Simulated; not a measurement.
# BePd3: a trial structure relaxed, part 3 of 4

Where does BePd3 go from the start given, TiAl3 (D0_22) type (I4/mmm, No. 139)?

DFT PBE, scalar-relativistic, plane waves, PAW.

### Step 4. The relaxation

Contents of input.yaml:

```yaml
crystal:
  lattice:
    - [-1.9257171549, 1.9257171549, 3.7477518796]
    - [1.9257171549, -1.9257171549, 3.7477518796]
    - [1.9257171549, 1.9257171549, -3.7477518796]
  atoms:
    - { symbol: Be, position: [0.0, 0.0, 0.0] }
    - { symbol: Pd, position: [0.5, 0.5, 0.0] }
    - { symbol: Pd, position: [0.25, 0.75, 0.5] }
    - { symbol: Pd, position: [0.75, 0.25, 0.5] }
basis:
  ecutwfc: 420
kpoints:
  mp_grid: { grid: [16, 16, 16] }
hamiltonian:
  xc: pbe
scf:
  occupations: { method: gaussian, width: 0.1 }
output:
  forces: true
  stress: true
  eigenvalues: true
relax:
  adjacent_minimum: "off"
  f_tol: 0.01
  max_steps: 80
  cell: { stress_tol: 0.05 }
```

The run is started by

```sh
$ dft run input.yaml --threads 1 --pin off --max-ram 2560MiB --backend cpu --events-out ev --progress --plain --runs-dir out
```

The log of the run:

```text
Warning: RAYON_NUM_THREADS=1 ignored (pool sized by the plan → 1); use --threads N
Engine: dft, x86_64-unknown-linux-gnu
Pseudopotentials: kind: paw
Pseudopotential: Be, paw, valence charge 2, recommended cutoff 420 eV (normal), Be.paw
Pseudopotential: Pd, paw, valence charge 18, recommended cutoff 420 eV (normal), Pd.paw
Functional definition: PBE
  parameter kappa = 0.804
  parameter beta = 0.06672455060314922
  exchange = pbe_x(kappa = kappa, mu = beta*pi^2/3)
  correlation = pbe_c(beta = beta)
Crystal: 4 atoms, lattice volume = 55.592 Å³
Basis set: ecut = 420 eV, 1089 PW (Γ), exchange–correlation on 64×64×64 points (8 copies of the dense FFT grid, shifted against one another)
Bands: 34, of which v1, the nominal top of the filled ones, is band 28 counted from 1 (27 counted from 0)
Symmetry: 16 space group operations
Space group: I4/mmm (ITA 139), of the structure as read, at distance tolerance 3.8e-5 Å
k-points: 349 of 4096
Non-local potential: Be, projectors of the file, l = 0: 2, l = 1: 2, l = 2: 1
Non-local potential: Pd, projectors of the file, l = 0: 2, l = 1: 2, l = 2: 2, l = 3: 1
PAW form: soft (Blöchl's): semilocal exchange-correlation on the pseudo side does not see the compensation charge
PAW one-centre angular grid: Be, 110 points (default); XC on 64 Gauss nodes
PAW one-centre angular grid: Pd, 590 points (default); XC on 64 Gauss nodes
Initial density: superposition of atomic densities (neutral atoms: chi_scale 0, normalization atom), corrected by the library's trained network
Initial wavefunctions: pseudopotential atomic-orbital guess
Functional: x = pbe(κ = 0.804, μ = 0.2195149727645171), c = pbe(β = 0.06672455060314922)
SCF iter   1: F=—  HF=-21011.998845 eV  |F-HF|=—  |Δ(HF+E_count)|=         —  Δρ=8.19e-3  dr2=1.91e-2  ethr=1.77e-3  ⟨swp⟩=5.2  Hψ=47514  notcnv=0  defer=1
preconditioner: auto → Kerker (q_TF=auto, 2.732 Å⁻¹)  [metal: Δε(μ)=0.008 eV  Ē_g=7.729 eV  σ=0.100 eV  W_gap=0.05  n_scr=14 (ndim 8)  ℏωp=28.2 eV  f_vac=0.000  D(μ)=2.99/eV (n_scr^D=30)]
SCF iter   2: F=—  HF=-21011.996788 eV  |F-HF|=—  |Δ(HF+E_count)|=   2.06e-3  Δρ=3.91e-3  dr2=4.97e-3  ethr=3.40e-5  ⟨swp⟩=1.1  Hψ=14679  notcnv=0  defer=4
SCF iter   3: F=—  HF=-21011.995948 eV  |F-HF|=—  |Δ(HF+E_count)|=   8.41e-4  Δρ=7.59e-4  dr2=3.87e-4  ethr=8.88e-6  ⟨swp⟩=1.7  Hψ=13529  notcnv=0  defer=4
SCF iter   4: F=—  HF=-21011.995857 eV  |F-HF|=—  |Δ(HF+E_count)|=   9.03e-5  Δρ=2.52e-4  dr2=6.17e-5  ethr=6.91e-7  ⟨swp⟩=2.5  Hψ=17773  notcnv=0  defer=4
SCF iter   5: F=—  HF=-21011.995839 eV  |F-HF|=—  |Δ(HF+E_count)|=   1.79e-5  Δρ=7.41e-5  dr2=5.74e-6  ethr=1.10e-7  ⟨swp⟩=2.2  Hψ=16265  notcnv=0  defer=4
SCF iter   6: F=—  HF=-21011.995838 eV  |F-HF|=—  |Δ(HF+E_count)|=   9.24e-7  Δρ=2.57e-5  dr2=4.60e-7  ethr=1.03e-8  ⟨swp⟩=2.4  Hψ=16015  notcnv=0  defer=4
SCF iter   7: F=-21011.995838 eV  HF=-21011.995838 eV  |F-HF|=2.80e-8  |Δ(HF+E_count)|=   7.70e-8  Δρ=5.89e-6  dr2=3.37e-8  ethr=1.79e-10  ⟨swp⟩=6.9  Hψ=44970  notcnv=0
SCF 1 converged in 7 iterations: F = -21011.995838 eV  dr2 = 3.37e-8
relax step   1: F+E_penalty+E_count = -21011.99583830 eV  Δ(F+E_penalty+E_count) = +0.000e0 eV  max|allowed force component| = 1.561e-17 eV/Å  Δτ_max = 0.0000 Å  P = -0.029 GPa  Ω = 55.592 Å³  (7 SCF iters, dr2 threshold 1.00e-7 eV, accepted)
Crystal: 4 atoms, lattice volume = 55.571 Å³
Initial density: handed on by an earlier stage of this run
Initial wavefunctions: those handed on with the density
iter 1 solved again at ethr=2.38e-7 eV; its pass at ethr=3.10e-3 eV (dr2=1.33e-4 eV) is discarded
SCF iter   1: F=—  HF=-21011.996155 eV  |F-HF|=—  |Δ(HF+E_count)|=         —  Δρ=3.91e-4  dr2=3.63e-5  ethr=2.38e-7  ⟨swp⟩=2.2  Hψ=49554  notcnv=0
preconditioner: auto → Kerker (q_TF=auto, 2.732 Å⁻¹)  [metal: Δε(μ)=0.001 eV  Ē_g=7.738 eV  σ=0.100 eV  W_gap=0.00  n_scr=14 (ndim 8)  ℏωp=28.2 eV  f_vac=0.000  D(μ)=3.03/eV (n_scr^D=30)]
SCF iter   2: F=—  HF=-21011.996149 eV  |F-HF|=—  |Δ(HF+E_count)|=   6.00e-6  Δρ=2.12e-4  dr2=1.14e-5  ethr=6.49e-8  ⟨swp⟩=1.0  Hψ=11866  notcnv=0
SCF iter   3: F=—  HF=-21011.996145 eV  |F-HF|=—  |Δ(HF+E_count)|=   3.06e-6  Δρ=2.82e-5  dr2=3.86e-7  ethr=2.03e-8  ⟨swp⟩=2.0  Hψ=19435  notcnv=0
iter 4 did not close the SCF: its close was put off for the readings that it lacked (scf_convergence_deferred on its scf_iter line)
SCF iter   4: F=-21011.996145 eV  HF=-21011.996145 eV  |F-HF|=3.32e-9  |Δ(HF+E_count)|=   2.06e-8  Δρ=7.84e-6  dr2=2.01e-8  ethr=6.89e-10  ⟨swp⟩=1.4  Hψ=12501  notcnv=0
iter 5 did not close the SCF: its close was put off for the readings that it lacked (scf_convergence_deferred on its scf_iter line)
SCF iter   5: F=-21011.996145 eV  HF=-21011.996145 eV  |F-HF|=4.40e-10  |Δ(HF+E_count)|=  5.09e-10  Δρ=1.65e-6  dr2=1.52e-9  ethr=3.59e-11  ⟨swp⟩=2.1  Hψ=18939  notcnv=0
SCF iter   6: F=-21011.996145 eV  HF=-21011.996145 eV  |F-HF|=8.00e-11  |Δ(HF+E_count)|=  5.09e-11  Δρ=3.87e-7  dr2=1.38e-10  ethr=2.72e-12  ⟨swp⟩=1.0  Hψ=29856  notcnv=0
SCF 2 converged in 6 iterations: F = -21011.996145 eV  dr2 = 1.38e-10
relax step   2: F+E_penalty+E_count = -21011.99614545 eV  Δ(F+E_penalty+E_count) = -3.072e-4 eV  max|allowed force component| = 1.041e-17 eV/Å  Δτ_max = 0.0000 Å  P = +0.031 GPa  Ω = 55.571 Å³  energy of the carried Pulay correction = +1.072e-5 eV  (6 SCF iters, dr2 threshold 1.71e-7 eV, accepted)
Crystal: 4 atoms, lattice volume = 55.702 Å³
Basis set: ecut = 420 eV, 1073 PW (Γ), exchange–correlation on 64×64×64 points (8 copies of the dense FFT grid, shifted against one another)
iter 1 solved again at ethr=8.21e-7 eV; its pass at ethr=3.10e-3 eV (dr2=4.60e-4 eV) is discarded
SCF iter   1: F=—  HF=-21011.996154 eV  |F-HF|=—  |Δ(HF+E_count)|=         —  Δρ=7.27e-4  dr2=2.95e-4  ethr=8.21e-7  ⟨swp⟩=2.1  Hψ=50869  notcnv=0
preconditioner: auto → Kerker (q_TF=auto, 2.731 Å⁻¹)  [metal: Δε(μ)=0.003 eV  Ē_g=7.724 eV  σ=0.100 eV  W_gap=0.02  n_scr=14 (ndim 8)  ℏωp=28.1 eV  f_vac=0.000  D(μ)=2.98/eV (n_scr^D=30)]
SCF iter   2: F=—  HF=-21011.996107 eV  |F-HF|=—  |Δ(HF+E_count)|=   4.72e-5  Δρ=3.88e-4  dr2=8.63e-5  ethr=5.26e-7  ⟨swp⟩=1.0  Hψ=11866  notcnv=0
SCF iter   3: F=—  HF=-21011.996087 eV  |F-HF|=—  |Δ(HF+E_count)|=   2.06e-5  Δρ=8.19e-5  dr2=6.84e-6  ethr=1.54e-7  ⟨swp⟩=1.0  Hψ=11895  notcnv=0
SCF iter   4: F=—  HF=-21011.996085 eV  |F-HF|=—  |Δ(HF+E_count)|=   1.71e-6  Δρ=2.65e-5  dr2=4.43e-7  ethr=1.22e-8  ⟨swp⟩=1.4  Hψ=13560  notcnv=0
iter 5 did not close the SCF: its close was put off for the readings that it lacked (scf_convergence_deferred on its scf_iter line)
SCF iter   5: F=-21011.996085 eV  HF=-21011.996085 eV  |F-HF|=6.76e-9  |Δ(HF+E_count)|=   1.37e-7  Δρ=5.97e-6  dr2=1.71e-8  ethr=7.91e-10  ⟨swp⟩=2.0  Hψ=17161  notcnv=0
SCF iter   6: F=-21011.996085 eV  HF=-21011.996085 eV  |F-HF|=3.42e-10  |Δ(HF+E_count)|=   3.00e-9  Δρ=1.34e-6  dr2=9.66e-10  ethr=3.05e-11  ⟨swp⟩=2.0  Hψ=38761  notcnv=0
the search or the solves at the SCF's close seem to have found levels that the self-consistency loop had missed (the run counts 1). By its estimate they hold under 1e-12 electrons; where the run keeps them, the occupations were computed again with them
SCF 3 converged in 6 iterations: F = -21011.996085 eV  dr2 = 9.66e-10
relax step   3: F+E_penalty+E_count = -21011.99608485 eV  Δ(F+E_penalty+E_count) = +6.060e-5 eV  max|allowed force component| = 1.908e-17 eV/Å  Δτ_max = 0.0000 Å  P = -0.356 GPa  Ω = 55.702 Å³  energy of the carried Pulay correction = -3.716e-5 eV  (6 SCF iters, dr2 threshold 9.49e-8 eV, rejected (line search))
Crystal: 4 atoms, lattice volume = 55.567 Å³
iter 1 solved again at ethr=3.94e-7 eV; its pass at ethr=3.10e-3 eV (dr2=2.21e-4 eV) is discarded
SCF iter   1: F=—  HF=-21011.996317 eV  |F-HF|=—  |Δ(HF+E_count)|=         —  Δρ=4.86e-4  dr2=2.05e-4  ethr=3.94e-7  ⟨swp⟩=2.0  Hψ=49411  notcnv=0
preconditioner: auto → Kerker (q_TF=auto, 2.732 Å⁻¹)  [metal: Δε(μ)=0.003 eV  Ē_g=7.735 eV  σ=0.100 eV  W_gap=0.02  n_scr=14 (ndim 8)  ℏωp=28.2 eV  f_vac=0.000  D(μ)=3.03/eV (n_scr^D=30)]
SCF iter   2: F=—  HF=-21011.996286 eV  |F-HF|=—  |Δ(HF+E_count)|=   3.09e-5  Δρ=2.54e-4  dr2=5.92e-5  ethr=3.66e-7  ⟨swp⟩=1.0  Hψ=11866  notcnv=0
SCF iter   3: F=—  HF=-21011.996273 eV  |F-HF|=—  |Δ(HF+E_count)|=   1.36e-5  Δρ=6.57e-5  dr2=5.25e-6  ethr=1.06e-7  ⟨swp⟩=1.1  Hψ=11913  notcnv=0
SCF iter   4: F=—  HF=-21011.996272 eV  |F-HF|=—  |Δ(HF+E_count)|=   9.34e-7  Δρ=1.95e-5  dr2=2.34e-7  ethr=9.38e-9  ⟨swp⟩=1.4  Hψ=13068  notcnv=0
SCF iter   5: F=—  HF=-21011.996272 eV  |F-HF|=—  |Δ(HF+E_count)|=   8.17e-8  Δρ=4.50e-6  dr2=6.10e-9  ethr=4.17e-10  ⟨swp⟩=2.0  Hψ=17322  notcnv=0
SCF iter   6: F=—  HF=-21011.996272 eV  |F-HF|=—  |Δ(HF+E_count)|=  1.09e-11  Δρ=7.46e-7  dr2=2.97e-10  ethr=1.09e-11  ⟨swp⟩=2.1  Hψ=21103  notcnv=0
SCF iter   7: F=-21011.996272 eV  HF=-21011.996272 eV  |F-HF|=1.46e-11  |Δ(HF+E_count)|=  3.64e-12  Δρ=2.41e-7  dr2=2.84e-11  ethr=1.00e-12  ⟨swp⟩=4.0  Hψ=38513  notcnv=0
the search or the solves at the SCF's close seem to have found levels that the self-consistency loop had missed (the run counts 1). By its estimate they hold under 1e-12 electrons; where the run keeps them, the occupations were computed again with them
SCF 4 converged in 7 iterations: F = -21011.996272 eV  dr2 = 2.84e-11
relax step   4: F+E_penalty+E_count = -21011.99627166 eV  Δ(F+E_penalty+E_count) = -1.262e-4 eV  max|allowed force component| = 8.674e-18 eV/Å  Δτ_max = 0.0000 Å  P = +0.040 GPa  Ω = 55.567 Å³  energy of the carried Pulay correction = +1.433e-5 eV  (7 SCF iters, accepted)
Crystal: 4 atoms, lattice volume = 55.581 Å³
iter 1 solved again at ethr=2.19e-8 eV; its pass at ethr=3.10e-3 eV (dr2=1.23e-5 eV) is discarded
SCF iter   1: F=—  HF=-21011.996276 eV  |F-HF|=—  |Δ(HF+E_count)|=         —  Δρ=1.15e-4  dr2=5.42e-6  ethr=2.19e-8  ⟨swp⟩=2.1  Hψ=49459  notcnv=0
preconditioner: auto → Kerker (q_TF=auto, 2.732 Å⁻¹)  [metal: Δε(μ)=0.004 eV  Ē_g=7.737 eV  σ=0.100 eV  W_gap=0.02  n_scr=14 (ndim 8)  ℏωp=28.2 eV  f_vac=0.000  D(μ)=3.00/eV (n_scr^D=30)]
SCF iter   2: F=—  HF=-21011.996277 eV  |F-HF|=—  |Δ(HF+E_count)|=   8.39e-7  Δρ=6.22e-5  dr2=1.60e-6  ethr=9.68e-9  ⟨swp⟩=1.0  Hψ=11866  notcnv=0
SCF iter   3: F=—  HF=-21011.996277 eV  |F-HF|=—  |Δ(HF+E_count)|=   4.07e-7  Δρ=1.13e-5  dr2=1.07e-7  ethr=2.86e-9  ⟨swp⟩=1.0  Hψ=11877  notcnv=0
iter 4 did not close the SCF: its close was put off for the readings that it lacked (scf_convergence_deferred on its scf_iter line)
SCF iter   4: F=-21011.996277 eV  HF=-21011.996277 eV  |F-HF|=4.17e-9  |Δ(HF+E_count)|=   2.46e-8  Δρ=3.59e-6  dr2=8.07e-9  ethr=1.92e-10  ⟨swp⟩=1.8  Hψ=15433  notcnv=0
iter 5 did not close the SCF: its close was put off for the readings that it lacked (scf_convergence_deferred on its scf_iter line)
SCF iter   5: F=-21011.996277 eV  HF=-21011.996277 eV  |F-HF|=2.15e-10  |Δ(HF+E_count)|=   1.92e-9  Δρ=7.98e-7  dr2=4.24e-10  ethr=1.44e-11  ⟨swp⟩=2.3  Hψ=17007  notcnv=0
SCF iter   6: F=-21011.996277 eV  HF=-21011.996277 eV  |F-HF|=7.28e-12  |Δ(HF+E_count)|=  1.06e-10  Δρ=1.95e-7  dr2=2.25e-11  ethr=1.00e-12  ⟨swp⟩=1.5  Hψ=30718  notcnv=0
SCF 5 converged in 6 iterations: F = -21011.996277 eV  dr2 = 2.25e-11
relax step   5: F+E_penalty+E_count = -21011.99627660 eV  Δ(F+E_penalty+E_count) = -4.947e-6 eV  max|allowed force component| = 1.735e-17 eV/Å  Δτ_max = 0.0000 Å  P = -0.000 GPa  Ω = 55.581 Å³  energy of the carried Pulay correction = +9.663e-6 eV  (6 SCF iters, dr2 threshold 1.64e-8 eV, accepted)
Initial wavefunctions: pseudopotential atomic-orbital guess (no wavefunctions were taken with the density)
iter 1 solved again at ethr=6.00e-7 eV; its pass at ethr=3.10e-3 eV (dr2=3.36e-4 eV) is discarded
SCF iter   1: F=—  HF=-21011.996263 eV  |F-HF|=—  |Δ(HF+E_count)|=         —  Δρ=2.81e-5  dr2=2.65e-8  ethr=6.00e-7  ⟨swp⟩=2.6  Hψ=70732  notcnv=0
eigensolver tolerance schedule: the retry pair's looser diagonalisation over-reported the residual by 12669.95 of it (diagonalisation noise at an unbounded share of the residual, at the tolerance the schedule requests for it); recorded, not acted on — ethr = c·dr2/N_el stays at c = 1.0e-1
preconditioner: auto → Kerker (q_TF=auto, 2.732 Å⁻¹)  [metal: Δε(μ)=0.004 eV  Ē_g=7.737 eV  σ=0.100 eV  W_gap=0.02  n_scr=14 (ndim 8)  ℏωp=28.2 eV  f_vac=0.000  D(μ)=3.01/eV (n_scr^D=30)]
SCF iter   2: F=—  HF=-21011.996265 eV  |F-HF|=—  |Δ(HF+E_count)|=   2.14e-6  Δρ=1.40e-5  dr2=5.59e-9  ethr=4.74e-11  ⟨swp⟩=2.8  Hψ=23036  notcnv=0
SCF iter   3: F=—  HF=-21011.996265 eV  |F-HF|=—  |Δ(HF+E_count)|=   2.42e-7  Δρ=1.24e-6  dr2=1.24e-10  ethr=9.99e-12  ⟨swp⟩=2.5  Hψ=21237  notcnv=0
iter 4 did not close the SCF: its close was put off for the readings that it lacked (scf_convergence_deferred on its scf_iter line)
SCF iter   4: F=-21011.996265 eV  HF=-21011.996265 eV  |F-HF|=9.46e-11  |Δ(HF+E_count)|=   1.53e-9  Δρ=3.43e-7  dr2=1.28e-11  ethr=1.00e-12  ⟨swp⟩=1.0  Hψ=11866  notcnv=0
iter 5 did not close the SCF: its close was put off for the readings that it lacked (scf_convergence_deferred on its scf_iter line)
SCF iter   5: F=-21011.996265 eV  HF=-21011.996265 eV  |F-HF|=1.82e-11  |Δ(HF+E_count)|=  8.00e-11  Δρ=1.36e-7  dr2=2.24e-12  ethr=1.00e-12  ⟨swp⟩=1.0  Hψ=11866  notcnv=0
iter 6 did not close the SCF: its close was put off for the readings that it lacked (scf_convergence_deferred on its scf_iter line)
SCF iter   6: F=-21011.996265 eV  HF=-21011.996265 eV  |F-HF|=0.00e0  |Δ(HF+E_count)|=  1.82e-11  Δρ=3.00e-8  dr2=1.34e-13  ethr=1.00e-12  ⟨swp⟩=1.0  Hψ=11866  notcnv=0
iter 7 did not close the SCF: its close was put off for the readings that it lacked (scf_convergence_deferred on its scf_iter line)
SCF iter   7: F=-21011.996265 eV  HF=-21011.996265 eV  |F-HF|=0.00e0  |Δ(HF+E_count)|=  3.64e-12  Δρ=6.48e-9  dr2=2.22e-14  ethr=1.00e-12  ⟨swp⟩=1.0  Hψ=11866  notcnv=0
SCF iter   8: F=-21011.996265 eV  HF=-21011.996265 eV  |F-HF|=3.64e-12  |Δ(HF+E_count)|=  3.64e-12  Δρ=1.18e-9  dr2=9.20e-16  ethr=1.00e-12  ⟨swp⟩=1.0  Hψ=25128  notcnv=0
SCF 6 converged in 8 iterations: F = -21011.996265 eV  dr2 = 9.20e-16
relax step   6: F+E_penalty+E_count = -21011.99626522 eV  Δ(F+E_penalty+E_count) = +1.138e-5 eV  max|allowed force component| = 1.388e-17 eV/Å  Δτ_max = 0.0000 Å  P = +0.000 GPa  Ω = 55.581 Å³  stress off target by 2.18e-4 GPa  SCF on the basis re-selected at this cell (its energy is not comparable with the rows above)  (8 SCF iters)
basis re-selected at this cell: Δ(F+E_penalty+E_count) = +1.138e-5 eV, ΔP = +0.000 GPa vs the last step (what re-selecting the basis moved, of the pressure what is left beyond the Pulay correction that the steps carried, after the strain that the cell walked since its last selection, with what the two solves' SCF thresholds leave and, on support functions, any second-order correction that the steps lacked; it is no measure of the basis error at this ecutwfc). This SCF's stress stands 2.18e-4 GPa from its target on what of the cell is left free (relax.cell.stress_tol is 5.00e-2 GPa) and its largest allowed force component is 1.39e-17 eV/Å (relax.f_tol is 1.00e-2 eV/Å): within both
SCF converged after 8 iterations
Free energy (F): -21011.996265 eV
Harris-Foulkes:  -21011.996265 eV  (|F-HF|=3.64e-12)
Internal energy: -21011.981231 eV  (E = F + TS)
E sigma→0 (E₀):  -21011.988748 eV
Entropy (-TS):   -0.015035 eV (-3.759 meV/atom)
Fermi energy:    16.886504 eV
--- Per-component energies (eV) ---
  E_band       = -548.316145
  E_kinetic    = 1559.817259
  E_local      = -6436.075986  (includes V_loc(G=0)·N_el)
  E_nonlocal   = 654.956779
  E_hartree    = 2659.258435
  E_xc         = -525.407264
  E_vxc        = -655.268543  (∫ρ·V_xc dr)
  E_paw        = -11310.376804  (= ΣΔE_a)
  E_vpaw       = -990.263156  (= ΣTr[D̂ρ^β])
  E_aug_tail   = 0.000633  (compensation charges beyond the density's cutoff)
  E_ewald      = -7614.154282
  E_smearing   = -0.015035  (= −TS)
  E_closure    = -0.000000  (closes the sum)
  Σ components = -21011.996265   (vs F -21011.996265, Δ=0.00e0)
--- Forces (eV/Å), atoms counted from 1 ---
  atom   1  Be     0.00000000     0.00000000     0.00000000
  atom   2  Pd     0.00000000     0.00000000    -0.00000000
  atom   3  Pd    -0.00000000     0.00000000     0.00000000
  atom   4  Pd    -0.00000000     0.00000000     0.00000000
  max |Σ_I F_I| component: 2.78e-17 eV/Å
--- Stress (GPa, compression-positive) ---
        0.000091       0.000000       0.000000
        0.000000       0.000091       0.000000
        0.000000       0.000000       0.000218
  P = ⅓ Tr σ = 0.0001 GPa (0.001 kbar)
--- Band table (eV; the first three rows and the last of 349) ---
  k-point 0: bands = ["-67.3227", "-67.2520", "-67.2484", "-33.1690", "-33.1348", "-33.1348", "-33.0646", "-33.0646", "-32.9554", "-32.8766", "-32.8766", "-32.8250", "9.1619", "11.8488", "12.0898", "12.1800", "13.0287", "13.0287", "13.6117", "13.6117", "13.7481", "15.1202", "15.6154", "15.6610", "16.1194", "16.1194", "16.2685", "17.2261", "18.7763", "22.1138", "22.1138", "23.7640", "24.7405", "24.7405"]
  k-point 1: bands = ["-67.3215", "-67.2523", "-67.2493", "-33.1761", "-33.1264", "-33.1255", "-33.0700", "-33.0654", "-32.9518", "-32.8857", "-32.8751", "-32.8264", "9.2504", "11.8993", "12.1506", "12.2084", "12.9673", "13.0816", "13.5899", "13.6146", "13.7655", "15.1353", "15.5878", "15.6597", "15.8764", "16.0641", "16.2042", "17.1376", "19.1039", "21.9277", "21.9932", "24.0472", "24.1004", "24.4985"]
  k-point 2: bands = ["-67.3182", "-67.2532", "-67.2516", "-33.1898", "-33.1088", "-33.0990", "-33.0836", "-33.0680", "-32.9428", "-32.9113", "-32.8710", "-32.8307", "9.5103", "12.0276", "12.2705", "12.3276", "12.8448", "13.2356", "13.5167", "13.6270", "13.8207", "15.1758", "15.3616", "15.5042", "15.6539", "15.8636", "16.0270", "16.9685", "19.8723", "21.4001", "21.7952", "22.9581", "24.0733", "24.6212"]
  k-point 348: bands = ["-67.2923", "-67.2824", "-67.2486", "-33.2035", "-33.2035", "-33.0053", "-32.9961", "-32.9630", "-32.9630", "-32.9507", "-32.9089", "-32.9089", "10.9853", "11.3748", "12.1884", "12.2855", "12.2855", "12.4541", "12.5744", "14.5620", "14.8820", "15.1959", "15.1959", "15.8467", "16.1997", "16.6587", "16.6587", "16.7823", "17.2234", "18.3917", "18.3917", "25.0973", "25.3459", "26.1990"]
--- Relaxed structure (5 steps of the walk, 4 accepted, 1 SCFs on fresh bases) ---
  F+E_penalty+E_count = -21011.99626522 eV   max|allowed force component| = 1.388e-17 eV/Å   (the final SCF, on the basis selected at the relaxed cell)
  cell:  # Å, volume = 55.5806 Å³
    - [-1.9202931320982057, 1.9202931320982057, 3.7681475759268808]
    - [1.9202931320982057, -1.9202931320982057, 3.7681475759268808]
    - [1.9202931320982057, 1.9202931320982057, -3.7681475759268808]
  atoms:
    - { symbol: Be, position: [-9.79912786780826e-36, -4.88659442282478e-35, -5.625621555903293e-35] }
    - { symbol: Pd, position: [0.49999999999999994, 0.49999999999999994, -1.024080630230036e-35] }
    - { symbol: Pd, position: [0.24999999999999997, 0.75, 0.5] }
    - { symbol: Pd, position: [0.75, 0.24999999999999997, 0.5] }
```

It took 4.2 min on 1 thread of Intel Xeon Platinum 8259CL at 2.50GHz (Skylake/Cascade Lake), shared host; peak memory 0.78 GiB.

Step by step:

```
step  energy from step 1 (eV/cell)  largest force component (eV/Å)  pressure (GPa)  volume (Å³)
   1                        0.0000                          0.0000           -0.03        55.59
   2                       -0.0003                          0.0000            0.03        55.57
   3                       -0.0002                          0.0000           -0.36        55.70
   4                       -0.0004                          0.0000            0.04        55.57
   5                       -0.0004                          0.0000            0.00        55.58
   6                       -0.0004                          0.0000            0.00        55.58
```

Step 1 is the start. Step 6 repeats the geometry before it on a plane-wave basis chosen anew for that cell, so its energy need not be comparable with the rows above. Step 3 was tried and not accepted.

Lengths and angles in the start's conventional setting:

|  | before | after | change |
| --- | --- | --- | --- |
| a (Å) | 3.851 | 3.841 | -0.3 % |
| b (Å) | 3.851 | 3.841 | -0.3 % |
| c (Å) | 7.496 | 7.536 | +0.5 % |
| volume (Å³/atom) | 13.90 | 13.90 | 0.0 % |
| shortest distance (Å) | 2.687 | 2.690 | +0.1 % |
| space group (0.01 Å) | I4/mmm | I4/mmm | same |

The run keeps the 16 symmetry operations of the start, so it could not have lowered the symmetry.

(Part 3 of 4 ends here.)
